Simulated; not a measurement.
# BGeH6P: rigid torsion scan in Python

Aim: a rigid torsion scan, for BGeH6P, run from a script. SMILES: B[PH][GeH3].

All numbers are computed with an electronic-structure code through its Python package. Level of theory: r2SCAN0/def2-SVP.

## 1. Starting point

Bond lengths: B1–P2 1.929 Å, P2–Ge3 2.285 Å, B1–H4 1.181 Å, B1–H5 1.181 Å, P2–H6 1.453 Å, Ge3–H7 1.550 Å, Ge3–H8 1.550 Å, Ge3–H9 1.550 Å. Angles: B1–P2–Ge3 93.7°, B1–P2–H6 94.3°, Ge3–P2–H6 94.5°, P2–B1–H4 120.0°, P2–B1–H5 120.1°, H4–B1–H5 119.9°, P2–Ge3–H7 109.4°, P2–Ge3–H8 109.4°, P2–Ge3–H9 109.5°, H7–Ge3–H8 109.6°, H7–Ge3–H9 109.4°, H8–Ge3–H9 109.5°.

No structure file is read: the coordinates are typed or built in the script.

## 2. The code

The input, bgeh6p_torsion.py:

```python
import dft as az
from ase import Atoms

atoms = Atoms(['B', 'P', 'Ge', 'H', 'H', 'H', 'H', 'H', 'H'], positions=[
    [1.7024, 0.0252, -0.2386],
    [0.4908, -0.6509, 1.1009],
    [-1.373, -0.191, -0.1383],
    [1.8795, -0.5839, -1.2349],
    [2.2389, 1.0654, -0.0803],
    [0.4435, 0.596, 1.8449],
    [-2.6339, -0.3512, 0.7487],
    [-1.451, -1.1735, -1.3345],
    [-1.2971, 1.264, -0.6679],
])

first = az.Crystal.molecule_from_ase(atoms).calculation()
first = first.basis(gaussian='def2-SVP')
first = first.functional('r2scan0')
first = first.relax(force_tolerance=0.02, max_steps=80)
atoms.positions = first.run(threads=1).report['positions_ang']

start = atoms.get_dihedral(0, 1, 2, 6)
energies = {}
for turn in range(0, 121, 15):
    turned = atoms.copy()
    turned.set_dihedral(0, 1, 2, 6, start + turn, indices=[2, 6, 7, 8])
    model = az.Crystal.molecule_from_ase(turned).calculation()
    model = model.basis(gaussian='def2-SVP')
    model = model.functional('r2scan0')
    energies[round((start + turn) % 360)] = model.run(threads=1).report['free_energy_ev']
floor = min(energies.values())
print('dihedral B0-P1-Ge2-H6 (deg)   E - E(min) (eV)')
for angle, e in sorted(energies.items()):
    print(f'{angle:8d} {(e - floor):14.3f}  ' + '#' * int(30 * (e - floor) / max(max(energies.values()) - floor, 1e-9)))
```

## 3. What the engine is handed

The package turns the script's settings into the engine's input (first run):

```yaml
crystal:
  periodic: [false, false, false]
  atoms:
    - { symbol: B, position_ang: [1.7024, 0.0252, -0.2386] }
    - { symbol: P, position_ang: [0.4908, -0.6509, 1.1009] }
    - { symbol: Ge, position_ang: [-1.373, -0.191, -0.1383] }
    - { symbol: H, position_ang: [1.8795, -0.5839, -1.2349] }
    - { symbol: H, position_ang: [2.2389, 1.0654, -0.0803] }
    - { symbol: H, position_ang: [0.4435, 0.596, 1.8449] }
    - { symbol: H, position_ang: [-2.6339, -0.3512, 0.7487] }
    - { symbol: H, position_ang: [-1.451, -1.1735, -1.3345] }
    - { symbol: H, position_ang: [-1.2971, 1.264, -0.6679] }
basis:
  gaussian:
    orbitals: def2-SVP
hamiltonian:
  xc: r2scan0
relax:
  f_tol: 0.02
  max_steps: 80
```

## 4. The run

Command:

```
python bgeh6p_torsion.py
```

The program printed:

```text
dihedral B0-P1-Ge2-H6 (deg)   E - E(min) (eV)
     179          0.000
     194          0.007  ####
     209          0.022  ##############
     224          0.037  ########################
     239          0.045  ##############################
     254          0.045  #############################
     269          0.038  ########################
     284          0.030  ####################
     299          0.028  ##################
```

Wall time 4.4 min (1 thread of Arm Neoverse N1, shared host); peak memory 0.29 GiB.

## 5. Path of the relaxation of run 0

Relaxation path:

```
step  E - E(step 1) (eV)  largest force component (eV/Å)
   1              0.0000                          0.8765
   2             -0.0614                          0.9735
   3             -0.1090                          0.2779
   4             -0.1258                          0.2285
   5             -0.1402                          0.3219
   6             -0.1617                          0.1700
   7             -0.1710                          0.2611
   8             -0.1116                          0.7065
   9             -0.1743                          0.0499
  10             -0.1750                          0.0178
  11             -0.1751                          0.0776
  12             -0.1754                          0.0706
  13             -0.1757                          0.0275
  14             -0.1758                          0.0108
```

Step 1 is the start. Step 8 was tried and not accepted.

Before: Bond lengths: B1–P2 1.929 Å, P2–Ge3 2.285 Å, B1–H4 1.181 Å, B1–H5 1.181 Å, P2–H6 1.453 Å, Ge3–H7 1.550 Å, Ge3–H8 1.550 Å, Ge3–H9 1.550 Å. Angles: B1–P2–Ge3 93.7°, B1–P2–H6 94.3°, Ge3–P2–H6 94.5°, P2–B1–H4 120.0°, P2–B1–H5 120.1°, H4–B1–H5 119.9°, P2–Ge3–H7 109.4°, P2–Ge3–H8 109.4°, P2–Ge3–H9 109.5°, H7–Ge3–H8 109.6°, H7–Ge3–H9 109.4°, H8–Ge3–H9 109.5°.

After: Bond lengths: B1–P2 1.852 Å, P2–Ge3 2.298 Å, B1–H4 1.202 Å, B1–H5 1.201 Å, P2–H6 1.414 Å, Ge3–H7 1.529 Å, Ge3–H8 1.527 Å, Ge3–H9 1.530 Å. Angles: B1–P2–Ge3 106.6°, B1–P2–H6 106.1°, Ge3–P2–H6 104.2°, P2–B1–H4 118.5°, P2–B1–H5 120.3°, H4–B1–H5 120.7°, P2–Ge3–H7 108.6°, P2–Ge3–H8 106.0°, P2–Ge3–H9 112.7°, H7–Ge3–H8 110.2°, H7–Ge3–H9 109.3°, H8–Ge3–H9 110.1°.

Run 0 is this relaxation; the runs after it count from 1.

## 6. The runs side by side

The 9 runs, in the order started:

```
run  turn (°)  energy from run 1 (eV)  SCF cycles  CPU time (s)
  1         0                  0.0000          16           9.8
  2        15                  0.0069          16           9.8
  3        30                  0.0215          16           9.6
  4        45                  0.0367          16           9.7
  5        60                  0.0453          16           9.7
  6        75                  0.0447          16           9.4
  7        90                  0.0377          16            10
  8       105                  0.0304          16            10
  9       120                  0.0282          16           9.9
```

## 7. Results

| quantity | value |
| --- | --- |
| runs compared | 9 |
| range of energy | 0.045 eV |
| lowest point, turn (°) | 0 |

In words: The lowest point lies at a turn of 0°, the highest 0.045 eV (4.4 kJ/mol) above it at 60°. The grid can miss the true lowest and highest points, and the rest of the molecule is held rigid. Run 0: After 12 moves the largest shift is 0.693 Å, of atom 5 (H). The scan is rigid and the energies are electronic, in a modest basis. With rigid groups the curve can differ much from the relaxed path, the start wasn't checked as a minimum of this torsion, and equivalent turns needn't return to the same energy.
